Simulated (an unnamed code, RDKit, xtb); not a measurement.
# Isomers of C4H7BF3P, a sample narrowed down, part 2 of 2

Which of a sample of isomers of C4H7BF3P is the most stable in the gas at 298.15 K, and what are its properties? The sample is small against all isomers, and the most stable one of this formula need not be in it.

xtb, the unnamed code and PySCF; isolated molecules. The steps go on from the part before.

### Step 6. After refinement

| label | spin | r2SCAN-D4/def2-SVP (kcal/mol) | B3LYP/def2-SVP, relaxed (kcal/mol) | time | note |
| --- | --- | --- | --- | --- | --- |
| c028a | singlet | 0.0 | 0.0 | 32 s |  |
| c192a | singlet | 1.3 | 3.4 | 67 s | fell apart (CCC1=CP1.FB(F)F) |
| c192at | triplet | 96.3 | 73.3 | 4 min | fell apart ([CH3][CH2][C]1[CH][PH]1.[F][B]([F])[F] ‡) |

‡ marks the bonded skeleton alone, with all bonds drawn single: no Lewis structure was assigned that passes a check against the bond lengths.

c028a: Bond lengths: C1–C2 1.212 Å, C2–C3 1.454 Å, B5–F6 1.371 Å, B5–F7 1.358 Å, B5–F8 1.364 Å, C3–P9 1.858 Å, C4–P9 1.830 Å, B5–P9 2.158 Å, C1–H10 1.074 Å, C3–H11 1.104 Å, C3–H12 1.104 Å, P9–H13 1.417 Å, C4–H14 1.100 Å, C4–H15 1.100 Å, C4–H16 1.099 Å. Some angles: C1–C2–C3 178.4°, C2–C3–P9 115.2°, F6–B5–F7 115.2°, F6–B5–F8 114.6°, F6–B5–P9 99.6°, F7–B5–F8 115.7°, F7–B5–P9 106.2°, F8–B5–P9 102.8°, C3–P9–C4 106.7°, C3–P9–B5 107.7°.

c192a: Bond lengths: C1–C2 1.535 Å, C2–C3 1.485 Å, C3–C4 1.303 Å, B5–F6 1.321 Å, B5–F7 1.321 Å, B5–F8 1.317 Å, C3–P9 1.856 Å, C4–P9 1.842 Å, C1–H10 1.101 Å, C1–H11 1.101 Å, C1–H12 1.101 Å, C2–H13 1.105 Å, C2–H14 1.104 Å, C4–H15 1.089 Å, P9–H16 1.445 Å. Some angles: C1–C2–C3 113.1°, C2–C3–C4 148.3°, C2–C3–P9 142.8°, C4–C3–P9 68.8°, C3–C4–P9 70.0°, F6–B5–F7 119.4°, F6–B5–F8 120.0°, F7–B5–F8 119.8°, C3–P9–C4 41.3°, C1–C2–H13 109.4°.

c192at: Bond lengths: C1–C2 1.544 Å, C2–C3 1.488 Å, C3–C4 1.485 Å, B5–F6 1.318 Å, B5–F7 1.317 Å, B5–F8 1.314 Å, C3–P9 1.834 Å, C4–P9 1.826 Å, C1–H10 1.101 Å, C1–H11 1.102 Å, C1–H12 1.101 Å, C2–H13 1.104 Å, C2–H14 1.106 Å, C4–H15 1.101 Å, P9–H16 1.435 Å. Some angles: C1–C2–C3 114.1°, C2–C3–C4 134.7°, C2–C3–P9 135.1°, C4–C3–P9 65.8°, C3–C4–P9 66.4°, F6–B5–F7 119.6°, F6–B5–F8 120.2°, F7–B5–F8 120.1°, C3–P9–C4 47.9°, C1–C2–H13 109.1°.

### Step 7. Are they minima? Harmonic frequencies

The lowest few in one piece go on as finalists (c192a, c192at drop out). In this search the thermal terms come from GFN2-xTB at its own nearest minimum. The first, c028a:

The input, start.xyz:

```xyz
16
c028a
C     -4.287033    -1.605432     0.269448
C     -3.415740    -1.095843    -0.400945
C     -2.346008    -0.515561    -1.197233
C     -0.314789    -2.133486     0.220338
B      0.590312    -0.488514    -2.585407
F      0.851270     0.522182    -1.696467
F      1.625629    -1.337284    -2.815919
F     -0.119706    -0.107034    -3.686318
P     -0.861463    -1.605135    -1.443721
H     -5.071921    -2.042429     0.858211
H     -1.960398     0.415173    -0.745739
H     -2.689736    -0.245821    -2.210548
H     -1.435759    -2.776440    -1.997800
H      0.121942    -1.260790     0.728734
H      0.470526    -2.895598     0.107305
H     -1.145986    -2.537640     0.815724
```

Started as:

```sh
xtb start.xyz --gfn 2 --ohess tight
```

Standard output (excerpt; [...] marks lines left out):

```text
* xtb version 6.7.1
[...]
          :  # basis functions                  49          :
[...]
          :  # electrons                        52          :
[...]
          :  Hamiltonian                  GFN2-xTB          :
[...]
          :  net charge                          0          :
          :  unpaired electrons                  0          :
[...]
   *** convergence criteria satisfied after 13 iterations ***
[...]
   *** GEOMETRY OPTIMIZATION CONVERGED AFTER 15 ITERATIONS ***
[...]
   *** convergence criteria satisfied after 3 iterations ***
[...]
         ::                     SUMMARY                     ::
         :::::::::::::::::::::::::::::::::::::::::::::::::::::
         :: total energy             -30.161046521426 Eh    ::
         :: gradient norm              0.000360030470 Eh/a0 ::
         :: HOMO-LUMO gap              5.662869786163 eV    ::
         ::.................................................::
         :: SCC energy               -30.471500111503 Eh    ::
         :: -> isotropic ES            0.100946654863 Eh    ::
         :: -> anisotropic ES         -0.007168535024 Eh    ::
         :: -> anisotropic XC          0.005005428958 Eh    ::
         :: -> dispersion             -0.011466350981 Eh    ::
         :: repulsion energy           0.310453590077 Eh    ::
         :: add. restraining           0.000000000000 Eh    ::
         :: total charge              -0.000000000000 e     ::
         :::::::::::::::::::::::::::::::::::::::::::::::::::::
[...]
        26        2.0000           -0.4177908             -11.3687 (HOMO)
        27                         -0.2096842              -5.7058 (LUMO)
[...]
molecular dipole:
                 x           y           z       tot (Debye)
 q only:       -1.658      -1.074       1.489
   full:       -1.728      -1.102       1.561       6.548
molecular quadrupole (traceless):
[...]
          | TOTAL ENERGY              -30.161046521427 Eh   |
          | TOTAL ENTHALPY            -30.045169831608 Eh   |
          | TOTAL FREE ENERGY         -30.096438495016 Eh   |
          | GRADIENT NORM               0.000360198327 Eh/α |
[...]
```

Hardware: 4 threads of Arm Neoverse V2, shared host.

### Step 8. Thermal terms of the finalists

As xtb prints them, at 298.15 K, with its own treatment of low modes:

| label | SMILES | spin | lowest mode (cm⁻¹) | zero-point (kcal/mol) | G − E (kcal/mol) |
| --- | --- | --- | --- | --- | --- |
| c028a | C#CC[P@H+](C)[B-](F)(F)F | singlet | 19 | 64.5 | 40.5 |

### Step 9. The final energy

Each finalist gets a single point at CCSD(T)/def2-SVP + MP2/def2-TZVPP - MP2/def2-SVP.

c028a, CCSD(T)/def2-SVP:

The input, input.yaml:

```yaml
basis:
  gaussian: {orbitals: def2-SVP}
crystal:
  periodic: [false, false, false]
  atoms:
    - {symbol: C, position_ang: [-4.287033, -1.605432, 0.269448]}
    - {symbol: C, position_ang: [-3.415740, -1.095843, -0.400945]}
    - {symbol: C, position_ang: [-2.346008, -0.515561, -1.197233]}
    - {symbol: C, position_ang: [-0.314789, -2.133486, 0.220338]}
    - {symbol: B, position_ang: [0.590312, -0.488514, -2.585407]}
    - {symbol: F, position_ang: [0.851270, 0.522182, -1.696467]}
    - {symbol: F, position_ang: [1.625629, -1.337284, -2.815919]}
    - {symbol: F, position_ang: [-0.119706, -0.107034, -3.686318]}
    - {symbol: P, position_ang: [-0.861463, -1.605135, -1.443721]}
    - {symbol: H, position_ang: [-5.071921, -2.042429, 0.858211]}
    - {symbol: H, position_ang: [-1.960398, 0.415173, -0.745739]}
    - {symbol: H, position_ang: [-2.689736, -0.245821, -2.210548]}
    - {symbol: H, position_ang: [-1.435759, -2.776440, -1.997800]}
    - {symbol: H, position_ang: [0.121942, -1.260790, 0.728734]}
    - {symbol: H, position_ang: [0.470526, -2.895598, 0.107305]}
    - {symbol: H, position_ang: [-1.145986, -2.537640, 0.815724]}
magnetization: {spin_polarized: false, initial_magnetization: 0}
correlation: {method: ccsd_t, frozen_orbitals: {F: 1, B: 1, P: 5, C: 1, H: 0}}
```

Started as:

```sh
dft run input.yaml --threads 4 --pin off --max-ram 7830MiB --events-out events.jsonl --progress --plain --runs-dir runs
```

Standard output (excerpt; [...] marks lines left out):

```text
Warning: RAYON_NUM_THREADS=4 ignored (pool sized by the plan → 4); use --threads N
Functional definition: HF
  name "HF"
[...]
1631 factors; integrals over basis functions are off by at most 1.2e-3 eV
[...]
mean field -22284.33121461 eV, -818.9340672748 hartree, gradient 1.4e-6 eV, S^2 0.000000; 0 other end points of the search recorded, 0 dependent functions left out
13 core orbitals not correlated: weight in the atoms' cores, before any rotation towards them, 1.000 or more for the frozen orbitals, at most 0.000 for the correlated occupied ones
reference -22284.33121461 eV, -818.9340672748 hartree; 26, 26 occupied and 126, 126 virtual orbitals, 1631 factors
second order -35.25892306 eV of doubles, -0.00000000 eV of singles
cycle   1  -35.82802948 eV  change   -5.7e-1 eV  update   1.4e-1
[...]
cycle   9  -36.89709310 eV  change   -2.2e-5 eV  update   2.8e-5
perturbative correction -1.02570293 eV, -0.0376938873 hartree
Total energy: -22322.25401064 eV, -820.3277043239 hartree
```

Wall time 82 s (4 threads of Arm Neoverse V2, shared host); peak memory 2 GiB.

### Step 10. c028a at MP2/def2-TZVPP

Edit input.yaml of step 9 so:

```diff
@@ -1,3 +1 @@
-basis:
-  gaussian: {orbitals: def2-SVP}
 crystal:
@@ -21,3 +19,7 @@
     - {symbol: H, position_ang: [-1.145986, -2.537640, 0.815724]}
-magnetization: {spin_polarized: false, initial_magnetization: 0}
-correlation: {method: ccsd_t, frozen_orbitals: {F: 1, B: 1, P: 5, C: 1, H: 0}}
+basis:
+  gaussian:
+    orbitals: def2-TZVPP
+correlation:
+  method: mp2
+  frozen_orbitals: {F: 1, B: 1, P: 5, C: 1, H: 0}
```

Started as:

```sh
dft run input.yaml --threads 4 --pin off --max-ram 7830MiB --events-out events.jsonl --progress --plain --runs-dir runs
```

Standard output:

```text
Warning: RAYON_NUM_THREADS=4 ignored (pool sized by the plan → 4); use --threads N
[... 2 set-up lines as earlier in the session ...]
  exchange = exact_x
  correlation = 0
2370 factors; integrals over basis functions are off by at most 1.2e-3 eV
mean field evaluation 1: about -22296.6319 eV, gradient 5.3e1 eV
mean field evaluation 2: about -22297.0954 eV, gradient 5.3e1 eV
mean field evaluation 4: about -22303.1941 eV, gradient 5.0e0 eV
mean field evaluation 8: about -22303.2935 eV, gradient 2.8e-1 eV
mean field -22303.29381478 eV, -819.6309299777 hartree, gradient 4.9e-6 eV, S^2 0.000000; 0 other end points of the search recorded, 0 dependent functions left out
13 core orbitals not correlated: weight in the atoms' cores, before any rotation towards them, 1.000 or more for the frozen orbitals, at most 0.000 for the correlated occupied ones
reference -22303.29381478 eV, -819.6309299777 hartree; 26, 26 occupied and 349, 349 virtual orbitals, 2370 factors
second order -45.01501926 eV of doubles, -0.00000000 eV of singles
Total energy: -22348.30883404 eV, -821.2852014231 hartree
```

It took 14 s on 4 threads of Arm Neoverse V2, shared host; peak memory 1.6 GiB.

### Step 11. Putting it together

Energies in kcal/mol from c028a; G adds the thermal terms to the CCSD(T)/def2-SVP + MP2/def2-TZVPP - MP2/def2-SVP energy. The columns left of the relaxed level are at the tight-binding geometries.

| label | SMILES | spin | GFN2-xTB | HF/STO-3G | r2SCAN-D4/def2-SVP | B3LYP/def2-SVP | HF/def2-SVP | MP2/def2-SVP | CCSD(T)/def2-SVP + MP2/def2-TZVPP - MP2/def2-SVP | G | share at equilibrium | T1 |
| --- | --- | --- | --- | --- | --- | --- | --- | --- | --- | --- | --- | --- |
| c028a | C#CC[P@H+](C)[B-](F)(F)F | singlet | 0.0 | 0.0 | 0.0 | 0.0 | 0.0 | 0.0 | 0.0 | 0.0 | 100.0 % | 0.012 |

Lowest found: c028a, `C#CC[P@H+](C)[B-](F)(F)F`, a singlet. Bond lengths: C1–C2 1.212 Å, C2–C3 1.454 Å, B5–F6 1.371 Å, B5–F7 1.358 Å, B5–F8 1.364 Å, C3–P9 1.858 Å, C4–P9 1.830 Å, B5–P9 2.158 Å, C1–H10 1.074 Å, C3–H11 1.104 Å, C3–H12 1.104 Å, P9–H13 1.417 Å, C4–H14 1.100 Å, C4–H15 1.100 Å, C4–H16 1.099 Å. Some angles: C1–C2–C3 178.4°, C2–C3–P9 115.2°, F6–B5–F7 115.2°, F6–B5–F8 114.6°, F6–B5–P9 99.6°, F7–B5–F8 115.7°, F7–B5–P9 106.2°, F8–B5–P9 102.8°, C3–P9–C4 106.7°, C3–P9–B5 107.7°.

```xyz
16

C    -4.2870   -1.6054    0.2694
C    -3.4157   -1.0958   -0.4009
C    -2.3460   -0.5156   -1.1972
C    -0.3148   -2.1335    0.2203
B     0.5903   -0.4885   -2.5854
F     0.8513    0.5222   -1.6965
F     1.6256   -1.3373   -2.8159
F    -0.1197   -0.1070   -3.6863
P    -0.8615   -1.6051   -1.4437
H    -5.0719   -2.0424    0.8582
H    -1.9604    0.4152   -0.7457
H    -2.6897   -0.2458   -2.2105
H    -1.4358   -2.7764   -1.9978
H     0.1219   -1.2608    0.7287
H     0.4705   -2.8956    0.1073
H    -1.1460   -2.5376    0.8157
```

### Step 12. Summary of results

The summary covers parts 1 to 2.

```
              quantity                                                                   value
lowest structure found                                       C#CC[P@H+](C)[B-](F)(F)F, singlet
                funnel  10 starts, 9 minima at GFN2-xTB, 6 screening runs, 3 relaxed, 1 ranked
```

**Reading.** The search ends on `C#CC[P@H+](C)[B-](F)(F)F`. Only this structure reached the final ranking, so no rival was compared at the last level. One minimum inside the window was never screened. The search is not exhaustive (a finite list of starts, one conformer a finalist), so a lower isomer can't be ruled out. Only 4 drawn patterns were tried, so whole families of isomers are missing, and the result ranks this sample alone.
